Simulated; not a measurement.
# CH₃FGeO with the probe K+: a probe moved round a molecule, part 2 of 2

Aim: map the energy of CH₃FGeO (SMILES C[O][Ge][F]) with the probe K+ over two coordinates, and find its wells, ridges and stiffness.

RKS PBE-D4/def2-SVP.

**5. Point (2.73 Å, 0.78 Å)**

File input.yaml:

```yaml
crystal:
  periodic: [false, false, false]
  atoms:
    - { symbol: C, position_ang: [-1.538272, 0.620093, 2.3e-05] }
    - { symbol: O, position_ang: [-0.843342, -0.619136, -3.6e-05] }
    - { symbol: Ge, position_ang: [0.938989, -0.859971, 2.7e-05] }
    - { symbol: F, position_ang: [1.442625, 0.859014, -1.5e-05] }
    - { symbol: H, position_ang: [-0.846063, 1.48853, 0.000536] }
    - { symbol: H, position_ang: [-2.191061, 0.67885, -0.89787] }
    - { symbol: H, position_ang: [-2.191876, 0.678391, 0.897369] }
    - { symbol: K, position_ang: [2.73, 0.78, 3.6] }
total_charge: 1
basis:
  gaussian: { orbitals: def2-SVP }
hamiltonian:
  xc: pbe
  dispersion: d4
output:
  forces: true
```

On the command line:

```sh
$ dft run input.yaml --threads 1 --pin off --max-ram 2560MiB --backend cpu --events-out ev --progress --plain --runs-dir out
```

The program printed:

```text
Warning: RAYON_NUM_THREADS=1 ignored (pool sized by the plan → 1); use --threads N
Engine: dft, aarch64-unknown-linux-gnu
Functional definition: PBE
  parameter kappa = 0.804
  parameter beta = 0.06672455060314922
  exchange = pbe_x(kappa = kappa, mu = beta*pi^2/3)
  correlation = pbe_c(beta = beta)
1250 factors; their error is unknown
mean field evaluation 1: about -78631.6193 eV, gradient 1.1e2 eV
mean field evaluation 2: about -78199.1252 eV, gradient 3.2e2 eV
mean field evaluation 4: about -78649.2446 eV, gradient 5.6e1 eV
mean field evaluation 8: about -78655.2756 eV, gradient 8.7e-1 eV
mean field evaluation 16: about -78655.1957 eV, gradient 2.3e-3 eV
mean field -78655.19573040 eV, -2890.5251286858 hartree, gradient 3.6e-5 eV, S^2 0.000000; 0 other end points of the search recorded, 0 dependent functions left out
the calculation of the forces begins
reference -78655.19582488 eV, -2890.5251321579 hartree; 38, 38 occupied and 75, 75 virtual orbitals, 1250 factors
Total energy: -78655.41803917 eV, -2890.5332983821 hartree
Atom 0 at    -1.538272     0.620093     0.000023 Å, force    -0.121914     0.180153    -0.089335 eV/Å
Atom 1 at    -0.843342    -0.619136    -0.000036 Å, force     0.402805    -0.128981     0.133183 eV/Å
Atom 2 at     0.938989    -0.859971     0.000027 Å, force    -0.514357    -0.450092    -0.184310 eV/Å
Atom 3 at     1.442625     0.859014    -0.000015 Å, force     0.281516     0.421369     0.405561 eV/Å
Atom 4 at    -0.846063     1.488530     0.000536 Å, force    -0.013676     0.004784    -0.034100 eV/Å
Atom 5 at    -2.191061     0.678850    -0.897870 Å, force     0.033833    -0.017068     0.044681 eV/Å
Atom 6 at    -2.191876     0.678391     0.897369 Å, force    -0.004073    -0.058209    -0.024296 eV/Å
Atom 7 at     2.730000     0.780000     3.600000 Å, force    -0.064135     0.048044    -0.251383 eV/Å
Dipole moment:     1.444274     0.683482     2.477868 e Å
```

Wall time 4.9 s (1 thread of Arm Neoverse V2, shared host); peak memory 0.16 GiB.

On the map this point reads −31.6 kJ/mol.

**6. The run at (1.56 Å, 1.56 Å)**

Changes to input.yaml since step 5:

```diff
@@ -10,3 +10,3 @@
     - { symbol: H, position_ang: [-2.191876, 0.678391, 0.897369] }
-    - { symbol: K, position_ang: [2.73, 0.78, 3.6] }
+    - { symbol: K, position_ang: [1.56, 1.56, 3.6] }
 total_charge: 1
```

On the command line:

```sh
$ dft run input.yaml --threads 1 --pin off --max-ram 2560MiB --backend cpu --events-out ev --progress --plain --runs-dir out
```

The program printed:

```text
Warning: RAYON_NUM_THREADS=1 ignored (pool sized by the plan → 1); use --threads N
[... 6 set-up lines as earlier in the session ...]
1250 factors; their error is unknown
mean field evaluation 1: about -78631.7866 eV, gradient 1.1e2 eV
mean field evaluation 2: about -78220.2128 eV, gradient 3.2e2 eV
mean field evaluation 4: about -78650.0202 eV, gradient 5.2e1 eV
mean field evaluation 8: about -78655.3156 eV, gradient 7.0e-1 eV
mean field evaluation 16: about -78655.2374 eV, gradient 2.2e-3 eV
mean field -78655.23736564 eV, -2890.5266587526 hartree, gradient 3.3e-5 eV, S^2 0.000000; 0 other end points of the search recorded, 0 dependent functions left out
the calculation of the forces begins
reference -78655.23746569 eV, -2890.5266624293 hartree; 38, 38 occupied and 75, 75 virtual orbitals, 1250 factors
Total energy: -78655.47732945 eV, -2890.5354772599 hartree
Atom 0 at    -1.538272     0.620093     0.000023 Å, force    -0.100764     0.051491    -0.070826 eV/Å
Atom 1 at    -0.843342    -0.619136    -0.000036 Å, force     0.261760     0.020643     0.174079 eV/Å
Atom 2 at     0.938989    -0.859971     0.000027 Å, force    -0.303062    -0.684336    -0.250551 eV/Å
Atom 3 at     1.442625     0.859014    -0.000015 Å, force     0.152612     0.607637     0.479180 eV/Å
Atom 4 at    -0.846063     1.488530     0.000536 Å, force     0.005430     0.040213    -0.072878 eV/Å
Atom 5 at    -2.191061     0.678850    -0.897870 Å, force     0.030245     0.014903     0.055532 eV/Å
Atom 6 at    -2.191876     0.678391     0.897369 Å, force    -0.045968    -0.045938    -0.016846 eV/Å
Atom 7 at     1.560000     1.560000     3.600000 Å, force    -0.000252    -0.004613    -0.297690 eV/Å
Dipole moment:     0.646490     1.195674     2.462215 e Å
```

Run time: 5.1 s. Hardware: 1 thread of Arm Neoverse V2, shared host; peak memory 0.16 GiB.

On the map this point reads −37.4 kJ/mol.

**7. Point (−1.17 Å, −0.78 Å)**

Changes to input.yaml since step 6:

```diff
@@ -10,3 +10,3 @@
     - { symbol: H, position_ang: [-2.191876, 0.678391, 0.897369] }
-    - { symbol: K, position_ang: [1.56, 1.56, 3.6] }
+    - { symbol: K, position_ang: [-1.17, -0.78, 3.6] }
 total_charge: 1
```

On the command line:

```sh
$ dft run input.yaml --threads 1 --pin off --max-ram 2560MiB --backend cpu --events-out ev --progress --plain --runs-dir out
```

The program printed:

```text
Warning: RAYON_NUM_THREADS=1 ignored (pool sized by the plan → 1); use --threads N
[... 6 set-up lines as earlier in the session ...]
1250 factors; their error is unknown
mean field evaluation 1: about -78631.7570 eV, gradient 1.1e2 eV
mean field evaluation 2: about -78184.8307 eV, gradient 3.1e2 eV
mean field evaluation 4: about -78647.6114 eV, gradient 6.3e1 eV
mean field evaluation 8: about -78655.2399 eV, gradient 1.0e0 eV
mean field evaluation 16: about -78655.1613 eV, gradient 2.4e-3 eV
mean field -78655.16125255 eV, -2890.5238616480 hartree, gradient 2.5e-5 eV, S^2 0.000000; 0 other end points of the search recorded, 0 dependent functions left out
the calculation of the forces begins
reference -78655.16134656 eV, -2890.5238651028 hartree; 38, 38 occupied and 75, 75 virtual orbitals, 1250 factors
Total energy: -78655.43150649 eV, -2890.5337932970 hartree
Atom 0 at    -1.538272     0.620093     0.000023 Å, force     0.002560     0.197128    -0.298826 eV/Å
Atom 1 at    -0.843342    -0.619136    -0.000036 Å, force    -0.283001    -0.091197     0.517336 eV/Å
Atom 2 at     0.938989    -0.859971     0.000027 Å, force     0.662669     0.053475    -0.300330 eV/Å
Atom 3 at     1.442625     0.859014    -0.000015 Å, force    -0.155917    -0.213584     0.077687 eV/Å
Atom 4 at    -0.846063     1.488530     0.000536 Å, force    -0.004861    -0.002985    -0.012877 eV/Å
Atom 5 at    -2.191061     0.678850    -0.897870 Å, force    -0.012673     0.016791     0.101574 eV/Å
Atom 6 at    -2.191876     0.678391     0.897369 Å, force    -0.173654     0.066074     0.011348 eV/Å
Atom 7 at    -1.170000    -0.780000     3.600000 Å, force    -0.035122    -0.025701    -0.095911 eV/Å
Dipole moment:    -1.141475    -0.374002     2.378670 e Å
```

Wall time 5.1 s (1 thread of Arm Neoverse V2, shared host); peak memory 0.16 GiB.

On the map this point reads −32.9 kJ/mol.

**8. The map**

285 points were computed. Energies in kJ/mol, from molecule and probe far apart, each relaxed in its own basis (no counterpoise correction); the table lists every other line.

```
y of the probe's K atom (Å) ↓, x of the probe's K atom (Å) →  −3.51  −2.73  −1.95  −1.17  −0.39   0.39   1.17   1.95   2.73   3.51
                                                        2.73   −7.5  −11.2  −15.0  −19.0  −23.2  −27.3  −30.1  −30.1  −26.8  −21.4
                                                        2.34   −9.1  −13.1  −17.2  −21.8  −26.4  −30.7  −33.6  −33.5  −29.8  −23.5
                                                        1.95  −10.6  −14.6  −18.9  −24.2  −29.1  −33.3  −36.0  −35.9  −31.9  −25.1
                                                        1.56  −11.9  −15.3  −17.9  −25.7  −31.2  −34.8  −37.0  −36.9  −33.0  −25.9
                                                        1.17  −13.1  −14.5  −15.7  −25.3  −32.3  −34.8  −36.3  −36.4  −32.9  −26.0
                                                        0.78  −14.4  −14.7  −16.0  −24.1  −32.2  −32.8  −32.8  −34.2  −31.6  −25.2
                                                        0.39  −15.7  −16.8  −18.1  −24.6  −30.5  −27.9  −26.7  −30.1  −29.4  −23.8
                                                        0.00  −16.8  −20.9  −22.1  −27.3  −27.8  −22.4  −21.0  −24.8  −26.5  −21.9
                                                       −0.39  −17.6  −24.5  −28.6  −30.9  −25.6  −18.6  −16.8  −20.1  −23.5  −19.7
                                                       −0.78  −17.9  −25.7  −31.7  −32.9  −24.8  −16.5  −13.9  −16.7  −20.7  −17.7
                                                       −1.17  −17.5  −25.6  −31.9  −33.2  −25.3  −15.9  −12.6  −15.0  −18.6  −15.8
                                                       −1.56  −16.6  −24.4  −30.7  −32.2  −26.5  −16.7  −12.9  −15.0  −17.0  −14.2
                                                       −1.95  −15.2  −22.5  −28.4  −30.4  −26.9  −18.9  −14.7  −15.9  −15.8  −12.8
                                                       −2.34  −13.6  −20.0  −25.4  −27.6  −25.7  −20.8  −17.1  −16.3  −14.6  −11.5
                                                       −2.73  −11.8  −17.3  −22.0  −24.2  −23.2  −20.3  −17.5  −15.6  −13.3  −10.1
```

On the same grid, charge on the probe (e):

| y of the probe's K atom (Å) ↓, x of the probe's K atom (Å) → | −3.51 | −2.73 | −1.95 | −1.17 | −0.39 | 0.39 | 1.17 | 1.95 | 2.73 | 3.51 |
| --- | --- | --- | --- | --- | --- | --- | --- | --- | --- | --- |
| 2.73 | 0.976 | 0.968 | 0.960 | 0.957 | 0.956 | 0.955 | 0.956 | 0.961 | 0.969 | 0.979 |
| 2.34 | 0.972 | 0.962 | 0.952 | 0.946 | 0.944 | 0.943 | 0.945 | 0.951 | 0.961 | 0.974 |
| 1.95 | 0.969 | 0.958 | 0.945 | 0.935 | 0.931 | 0.930 | 0.933 | 0.940 | 0.953 | 0.969 |
| 1.56 | 0.968 | 0.956 | 0.939 | 0.924 | 0.918 | 0.917 | 0.920 | 0.930 | 0.946 | 0.964 |
| 1.17 | 0.968 | 0.956 | 0.935 | 0.915 | 0.905 | 0.903 | 0.908 | 0.920 | 0.939 | 0.960 |
| 0.78 | 0.968 | 0.955 | 0.931 | 0.907 | 0.894 | 0.891 | 0.897 | 0.912 | 0.933 | 0.956 |
| 0.39 | 0.968 | 0.952 | 0.926 | 0.902 | 0.887 | 0.883 | 0.889 | 0.905 | 0.928 | 0.954 |
| 0.00 | 0.967 | 0.949 | 0.923 | 0.899 | 0.883 | 0.878 | 0.884 | 0.900 | 0.925 | 0.953 |
| −0.39 | 0.967 | 0.947 | 0.921 | 0.899 | 0.883 | 0.877 | 0.883 | 0.899 | 0.924 | 0.952 |
| −0.78 | 0.968 | 0.948 | 0.923 | 0.902 | 0.886 | 0.880 | 0.885 | 0.901 | 0.926 | 0.953 |
| −1.17 | 0.971 | 0.951 | 0.928 | 0.907 | 0.892 | 0.885 | 0.890 | 0.905 | 0.929 | 0.955 |
| −1.56 | 0.975 | 0.956 | 0.935 | 0.915 | 0.899 | 0.893 | 0.897 | 0.911 | 0.933 | 0.957 |
| −1.95 | 0.979 | 0.962 | 0.943 | 0.924 | 0.909 | 0.902 | 0.905 | 0.918 | 0.939 | 0.961 |
| −2.34 | 0.983 | 0.969 | 0.952 | 0.934 | 0.920 | 0.913 | 0.915 | 0.927 | 0.945 | 0.965 |
| −2.73 | 0.986 | 0.974 | 0.960 | 0.945 | 0.933 | 0.926 | 0.927 | 0.937 | 0.952 | 0.969 |

Energy (kJ/mol) at eleven even steps along the easiest path on the interpolated surface, from (1.56 Å, 1.56 Å): −37.4, −37.1, −36.2, −34.8, −33.1, −31.2, −29.7, −28.9, −30.4, −32.8, −33.6.

**9. Outcome**

This closing draws on all 2 parts.

```
               quantity                                                                                 value
           lowest point                                (1.56 Å, 1.56 Å) [nearest 1 F at 3.67 Å], −37.4 kJ/mol
 highest computed point                                       (−3.51 Å, 2.73 Å), 29.9 kJ/mol above the lowest
charge on the probe (e)  0.877 at (0.39 Å, −0.39 Å) to 0.986 at (−3.51 Å, −2.73 Å); 0.924 at the lowest point
time for the whole task                                                       28 min on 1 thread, shared host
```

What this shows: The lowest computed point is at (1.56 Å, 1.56 Å) [nearest 1 F at 3.67 Å], −37.4 kJ/mol from molecule and probe far apart, each relaxed in its own basis (no counterpoise correction). A higher local minimum lies near (−1.56 Å, −1.17 Å) [nearest 1 H at 3.33 Å] (4.0 kJ/mol above the lowest at that grid point). The highest computed point, (−3.51 Å, 2.73 Å) [nearest 1 H at 3.64 Å], lies 29.9 kJ/mol above the lowest. On the interpolated surface the easiest way out of the lowest well to the well at (−1.56 Å, −1.17 Å) [nearest 1 H at 3.33 Å] passes a barrier of about 8.5 kJ/mol. Near the minimum the curvatures are about 0.053 and 0.12 eV/Å² along the soft and the stiff direction. No counterpoise correction was made, so wells between separate parts tend to come out somewhat too deep.
